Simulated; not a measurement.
# Cl2F2H2Zr: two geometries relaxed, part 2 of 2

Are the two ends of the reaction (ligand exchange) separate minima, and which lies lower? Each is relaxed from a guess. Meant to form: Zr1–H6, H7–F2; to break: Zr1–F2, H7–H6. The start is a guess near the saddle point, from which both ends are pulled out.

RKS PBE0/def2-SVP. Earlier steps stand in the parts before.

### Step 5. The output, continued: pulled along the bonds that form and break, towards end B

Output, continued:

```text
  distance H 6 - H 5 = 1.8624 Å
these checks for a lower state are left out or cut short: starts, cluster_reference, orbital_swaps, neighbouring_geometries, increment
1083 factors; integrals over basis functions are off by at most 1.0e-3 eV
mean field -31772.42878888 eV, -1167.6152218656 hartree, gradient 1.8e-5 eV, S^2 0.000000; 0 other end points of the search recorded, 0 dependent functions left out
the calculation of the forces begins
reference -31772.42885272 eV, -1167.6152242117 hartree; 33, 33 occupied and 72, 72 virtual orbitals, 1083 factors
relax step  11: F+E_penalty+E_count = -31772.42878888 eV  Δ(F+E_penalty+E_count) = -2.024e-2 eV  max|allowed force component| = 6.413e-1 eV/Å  E_restraint = 0.01745449 eV  max|allowed force component, restraints' pulls added| = 1.241e0 eV/Å  Δτ_max = 0.1957 Å  (32 SCF iters, accepted)
  distance Zr 0 - H 5 = 1.8561 Å
  distance H 6 - F 1 = 0.9426 Å
  distance Zr 0 - F 1 = 3.1826 Å
  distance H 6 - H 5 = 1.8847 Å
these checks for a lower state are left out or cut short: starts, cluster_reference, orbital_swaps, neighbouring_geometries, increment
1083 factors; integrals over basis functions are off by at most 1.1e-3 eV
mean field evaluation 96: about -31772.4714 eV, gradient 2.2e-5 eV
mean field -31772.47143994 eV, -1167.6167892632 hartree, gradient 2.2e-5 eV, S^2 0.000000; 0 other end points of the search recorded, 0 dependent functions left out
the calculation of the forces begins
reference -31772.47150348 eV, -1167.6167915982 hartree; 33, 33 occupied and 72, 72 virtual orbitals, 1083 factors
relax step  12: F+E_penalty+E_count = -31772.47143994 eV  Δ(F+E_penalty+E_count) = -4.265e-2 eV  max|allowed force component| = 2.909e-1 eV/Å  E_restraint = 0.00279924 eV  max|allowed force component, restraints' pulls added| = 2.880e-1 eV/Å  Δτ_max = 0.2000 Å  (32 SCF iters, accepted)
  distance Zr 0 - H 5 = 1.8525 Å
  distance H 6 - F 1 = 0.9304 Å
  distance Zr 0 - F 1 = 3.1732 Å
  distance H 6 - H 5 = 1.8652 Å
these checks for a lower state are left out or cut short: starts, cluster_reference, orbital_swaps, neighbouring_geometries, increment
1083 factors; integrals over basis functions are off by at most 1.1e-3 eV
mean field -31772.48830164 eV, -1167.6174089192 hartree, gradient 1.2e-5 eV, S^2 0.000000; 0 other end points of the search recorded, 0 dependent functions left out
the calculation of the forces begins
reference -31772.48836521 eV, -1167.6174112554 hartree; 33, 33 occupied and 72, 72 virtual orbitals, 1083 factors
relax step  13: F+E_penalty+E_count = -31772.48830164 eV  Δ(F+E_penalty+E_count) = -1.686e-2 eV  max|allowed force component| = 2.889e-1 eV/Å  E_restraint = 0.00271623 eV  max|allowed force component, restraints' pulls added| = 4.293e-2 eV/Å  Δτ_max = 0.1300 Å  (32 SCF iters, accepted)
  distance Zr 0 - H 5 = 1.8517 Å
  distance H 6 - F 1 = 0.9267 Å
  distance Zr 0 - F 1 = 3.1685 Å
  distance H 6 - H 5 = 1.8599 Å
these checks for a lower state are left out or cut short: starts, cluster_reference, orbital_swaps, neighbouring_geometries, increment
1083 factors; integrals over basis functions are off by at most 1.2e-3 eV
mean field -31772.47715405 eV, -1167.6169992526 hartree, gradient 1.3e-5 eV, S^2 0.000000; 0 other end points of the search recorded, 0 dependent functions left out
the calculation of the forces begins
reference -31772.47721760 eV, -1167.6170015883 hartree; 33, 33 occupied and 72, 72 virtual orbitals, 1083 factors
relax step  14: F+E_penalty+E_count = -31772.47715405 eV  Δ(F+E_penalty+E_count) = +1.115e-2 eV  max|allowed force component| = 6.094e-1 eV/Å  E_restraint = 0.04141218 eV  max|allowed force component, restraints' pulls added| = 1.273e0 eV/Å  Δτ_max = 0.1974 Å  (32 SCF iters, rejected (line search))
  distance Zr 0 - H 5 = 1.8626 Å
  distance H 6 - F 1 = 0.9388 Å
  distance Zr 0 - F 1 = 3.1902 Å
  distance H 6 - H 5 = 1.9063 Å
these checks for a lower state are left out or cut short: starts, cluster_reference, orbital_swaps, neighbouring_geometries, increment
1083 factors; integrals over basis functions are off by at most 1.1e-3 eV
mean field -31772.49232398 eV, -1167.6175567376 hartree, gradient 1.2e-5 eV, S^2 0.000000; 0 other end points of the search recorded, 0 dependent functions left out
the calculation of the forces begins
reference -31772.49238756 eV, -1167.6175590741 hartree; 33, 33 occupied and 72, 72 virtual orbitals, 1083 factors
relax step  15: F+E_penalty+E_count = -31772.49232398 eV  Δ(F+E_penalty+E_count) = -4.022e-3 eV  max|allowed force component| = 2.957e-1 eV/Å  E_restraint = 0.00419997 eV  max|allowed force component, restraints' pulls added| = 4.733e-1 eV/Å  Δτ_max = 0.0963 Å  (32 SCF iters, accepted)
  distance Zr 0 - H 5 = 1.8499 Å
  distance H 6 - F 1 = 0.9314 Å
  distance Zr 0 - F 1 = 3.1695 Å
  distance H 6 - H 5 = 1.8536 Å
these checks for a lower state are left out or cut short: starts, cluster_reference, orbital_swaps, neighbouring_geometries, increment
1083 factors; integrals over basis functions are off by at most 1.1e-3 eV
mean field -31772.49350648 eV, -1167.6176001935 hartree, gradient 1.2e-5 eV, S^2 0.000000; 0 other end points of the search recorded, 0 dependent functions left out
the calculation of the forces begins
reference -31772.49357007 eV, -1167.6176025304 hartree; 33, 33 occupied and 72, 72 virtual orbitals, 1083 factors
relax step  16: F+E_penalty+E_count = -31772.49350648 eV  Δ(F+E_penalty+E_count) = -1.182e-3 eV  max|allowed force component| = 2.928e-1 eV/Å  E_restraint = 0.00252020 eV  max|allowed force component, restraints' pulls added| = 1.681e-2 eV/Å  Δτ_max = 0.0418 Å  (33 SCF iters, accepted)
  distance Zr 0 - H 5 = 1.8516 Å
  distance H 6 - F 1 = 0.9270 Å
  distance Zr 0 - F 1 = 3.1692 Å
  distance H 6 - H 5 = 1.8592 Å
1083 factors; integrals over basis functions are off by at most 1.1e-3 eV
mean field evaluation 128: about -31769.0173 eV, gradient 4.4e1 eV
mean field -31772.49350648 eV, -1167.6176001935 hartree, gradient 1.2e-5 eV, S^2 0.000000; 1 other end points of the search recorded, 0 dependent functions left out
the calculation of the forces begins
reference -31772.49357007 eV, -1167.6176025304 hartree; 33, 33 occupied and 72, 72 virtual orbitals, 1083 factors
Total energy: -31772.49357007 eV, -1167.6176025304 hartree
Atom 0 at     0.448112    -0.291684    -0.442408 Å, force    -0.124776    -0.005891     0.272571 eV/Å
Atom 1 at    -0.620172    -0.669994     2.517276 Å, force    -0.099588     0.098186    -0.292828 eV/Å
Atom 2 at     2.038007    -0.147919    -2.129442 Å, force     0.000609    -0.001301    -0.000517 eV/Å
Atom 3 at    -0.189579     1.430049    -0.040082 Å, force     0.001489    -0.003890    -0.003375 eV/Å
Atom 4 at    -1.177000    -1.866595    -0.986753 Å, force    -0.009036    -0.009191     0.001594 eV/Å
Atom 5 at     1.423651    -0.920891     1.000045 Å, force     0.008812    -0.012268     0.052507 eV/Å
Atom 6 at     0.271680    -0.916167     2.459364 Å, force     0.222490    -0.065645    -0.029951 eV/Å
Dipole moment:     0.241948    -0.071978     0.028010 e Å
```

Wall time 56 s (2 threads of Arm Neoverse V2, shared host); peak memory 0.24 GiB.

Step by step:

| step | energy from step 1 (eV) | largest force component (eV/Å) |
| --- | --- | --- |
| 1 | 0.0000 | 3.5534 |
| 2 | 0.7521 | 3.2355 |
| 3 | 0.5058 | 2.9487 |
| 4 | 0.1128 | 1.3415 |
| 5 | -0.4737 | 0.8054 |
| 6 | -0.7883 | 0.6941 |
| 7 | -1.0131 | 0.3246 |
| 8 | -1.1303 | 0.2375 |
| 9 | -1.1551 | 0.4770 |
| 10 | -1.1917 | 0.2018 |
| 11 | -1.2119 | 0.6413 |
| 12 | -1.2546 | 0.2908 |
| 13 | -1.2714 | 0.2889 |
| 14x | -1.2603 | 0.6094 |
| 15 | -1.2755 | 0.2957 |
| 16 | -1.2766 | 0.2928 |

Step 1 is the start. 1 step was tried and not accepted (14; marked x where the table lists them). Energies and forces in the table leave out the springs, which the log lists apart; the run stops on the force with the springs' pull added.

After: Bond lengths: Zr1–Cl3 2.323 Å, Zr1–F4 1.880 Å, Zr1–Cl5 2.328 Å, Zr1–H6 1.852 Å, F2–H7 0.927 Å. Angles: Cl3–Zr1–F4 109.3°, Cl3–Zr1–Cl5 110.5°, Cl3–Zr1–H6 103.1°, F4–Zr1–Cl5 115.7°, F4–Zr1–H6 108.9°, Cl5–Zr1–H6 108.7°.

Pairs that crossed the distance rule for bonds on the way: came closer F2–H7; moved apart Zr1–F2, Zr1–H7.

### Step 6. Relaxing end B

It starts where the restrained run ended.

The input, input.yaml:

```yaml
crystal:
  periodic: [false, false, false]
  atoms:
    - { symbol: Zr, position_ang: [0.448112, -0.291684, -0.442408] }
    - { symbol: F, position_ang: [-0.620172, -0.669994, 2.517276] }
    - { symbol: Cl, position_ang: [2.038007, -0.147919, -2.129442] }
    - { symbol: F, position_ang: [-0.189579, 1.430049, -0.040082] }
    - { symbol: Cl, position_ang: [-1.177, -1.866595, -0.986753] }
    - { symbol: H, position_ang: [1.423651, -0.920891, 1.000045] }
    - { symbol: H, position_ang: [0.27168, -0.916167, 2.459364] }
basis:
  gaussian: { orbitals: def2-SVP }
hamiltonian:
  xc: pbe0
relax:
  f_tol: 0.03
  max_steps: 50
```

Command:

```sh
dft run input.yaml --threads 2 --pin off --max-ram 3072MiB --backend cpu --events-out ev --progress --plain --runs-dir out
```

What it wrote, cut to the lines that bear on the results:

```text
Warning: RAYON_NUM_THREADS=2 ignored (pool sized by the plan → 2); use --threads N
[...]
[... 1 set-up line as earlier in the session ...]
[...]
1079 factors; integrals over basis functions are off by at most 3.1e-4 eV
[...]
mean field -31772.49350113 eV, -1167.6175999970 hartree, gradient 4.2e-5 eV, S^2 0.000000; 0 other end points of the search recorded, 0 dependent functions left out
[...]
reference -31772.49356479 eV, -1167.6176023365 hartree; 33, 33 occupied and 72, 72 virtual orbitals, 1079 factors
relax step   1: F+E_penalty+E_count = -31772.49350113 eV  Δ(F+E_penalty+E_count) = +0.000e0 eV  max|allowed force component| = 2.926e-1 eV/Å  Δτ_max = 0.0000 Å  (28 SCF iters, accepted)
[...]
relax step   8: F+E_penalty+E_count = -31772.83548087 eV  Δ(F+E_penalty+E_count) = -1.075e-2 eV  max|allowed force component| = 2.248e-1 eV/Å  Δτ_max = 0.0858 Å  (31 SCF iters, accepted)
[...]
relax step  15: F+E_penalty+E_count = -31774.04909617 eV  Δ(F+E_penalty+E_count) = -3.147e-1 eV  max|allowed force component| = 8.051e-1 eV/Å  Δτ_max = 0.1949 Å  (32 SCF iters, accepted)
[...]
relax step  22: F+E_penalty+E_count = -31774.44298644 eV  Δ(F+E_penalty+E_count) = -3.116e-3 eV  max|allowed force component| = 1.893e-1 eV/Å  Δτ_max = 0.1989 Å  (31 SCF iters, accepted)
[...]
relax step  27: F+E_penalty+E_count = -31774.45313203 eV  Δ(F+E_penalty+E_count) = -4.310e-4 eV  max|allowed force component| = 7.884e-2 eV/Å  Δτ_max = 0.0286 Å  (32 SCF iters, accepted)
relax step  28: F+E_penalty+E_count = -31774.45395904 eV  Δ(F+E_penalty+E_count) = -8.270e-4 eV  max|allowed force component| = 2.008e-1 eV/Å  Δτ_max = 0.1271 Å  (30 SCF iters, accepted)
```

### Step 7. The output, continued: end point B relaxed

The log, continued, cut to the lines that bear on the results:

```text
relax step  29: F+E_penalty+E_count = -31774.45507230 eV  Δ(F+E_penalty+E_count) = -1.113e-3 eV  max|allowed force component| = 1.131e-1 eV/Å  Δτ_max = 0.0182 Å  (26 SCF iters, accepted)
[...]
relax step  31: F+E_penalty+E_count = -31774.45812486 eV  Δ(F+E_penalty+E_count) = -1.931e-3 eV  max|allowed force component| = 7.703e-2 eV/Å  Δτ_max = 0.1733 Å  (30 SCF iters, accepted)
[...]
relax step  33: F+E_penalty+E_count = -31774.46017250 eV  Δ(F+E_penalty+E_count) = -1.940e-3 eV  max|allowed force component| = 5.807e-2 eV/Å  Δτ_max = 0.0529 Å  (33 SCF iters, accepted)
[...]
relax step  35: F+E_penalty+E_count = -31774.46130294 eV  Δ(F+E_penalty+E_count) = -4.895e-4 eV  max|allowed force component| = 6.971e-2 eV/Å  Δτ_max = 0.1155 Å  (31 SCF iters, accepted)
[...]
reference -31774.46177511 eV, -1167.6899327315 hartree; 33, 33 occupied and 72, 72 virtual orbitals, 1080 factors
Total energy: -31774.46177511 eV, -1167.6899327315 hartree
Atom 0 at    -0.233729     0.134700    -0.138596 Å, force    -0.000922     0.004451    -0.004359 eV/Å
Atom 1 at    -0.231250     0.379738     1.733023 Å, force     0.001206    -0.000607    -0.002404 eV/Å
Atom 2 at     1.912053     0.404074    -1.028397 Å, force    -0.001074    -0.000188     0.004176 eV/Å
Atom 3 at    -1.343792     1.466063    -0.873208 Å, force     0.002219    -0.002263     0.002784 eV/Å
Atom 4 at    -1.125196    -1.950528    -0.706186 Å, force    -0.000478    -0.002546     0.001729 eV/Å
Atom 5 at     1.778757    -2.088952     1.406557 Å, force    -0.015678     0.014897     0.022872 eV/Å
Atom 6 at     1.437856    -1.728296     1.984808 Å, force     0.014727    -0.013743    -0.024797 eV/Å
Dipole moment:     0.033941    -0.033680     0.062065 e Å
```

Run time: 2.1 min. Hardware: 2 threads of Arm Neoverse V2, shared host; peak memory 0.24 GiB.

The steps of the relaxation, one in 2:

| step | energy from step 1 (eV) | largest force component (eV/Å) |
| --- | --- | --- |
| 1 | 0.0000 | 0.2926 |
| 3 | -0.1918 | 1.5295 |
| 5 | -0.3165 | 0.2147 |
| 7 | -0.3312 | 0.1870 |
| 9x | -0.3366 | 0.6652 |
| 11 | -0.3709 | 0.4596 |
| 13 | -0.7566 | 1.5871 |
| 15 | -1.5556 | 0.8051 |
| 17 | -1.7128 | 0.8641 |
| 19 | -1.8478 | 0.9342 |
| 21 | -1.9464 | 0.3214 |
| 23 | -1.9575 | 0.0878 |
| 25 | -1.9587 | 0.0256 |
| 27 | -1.9596 | 0.0788 |
| 29 | -1.9616 | 0.1131 |
| 31 | -1.9646 | 0.0770 |
| 33 | -1.9667 | 0.0581 |
| 35 | -1.9678 | 0.0697 |
| 37 | -1.9682 | 0.0248 |

Step 1 is the start. 2 steps were tried and not accepted (6, 9; marked x where the table lists them).

After: Bond lengths: Zr1–F2 1.888 Å, Zr1–Cl3 2.339 Å, Zr1–F4 1.883 Å, Zr1–Cl5 2.338 Å. Angles: F2–Zr1–Cl3 111.2°, F2–Zr1–F4 107.2°, F2–Zr1–Cl5 110.9°, Cl3–Zr1–F4 108.1°, Cl3–Zr1–Cl5 111.1°, F4–Zr1–Cl5 108.1°.

Pairs that crossed the distance rule for bonds on the way: came closer Zr1–F2, H6–H7; moved apart Zr1–H6, F2–H7.

### Step 8. Results

This closing draws on all 2 parts.

| quantity | value |
| --- | --- |
| end A | 4 moves, 0.106 eV lower |
| end B | 34 moves, 1.968 eV lower |
| largest difference between the ends | 0.05 Å |
| end B relative to end A | -0.000 eV |

In words: The two relaxations end at one structure, within 0.05 Å: no second minimum was found from this start, which doesn't rule one out.
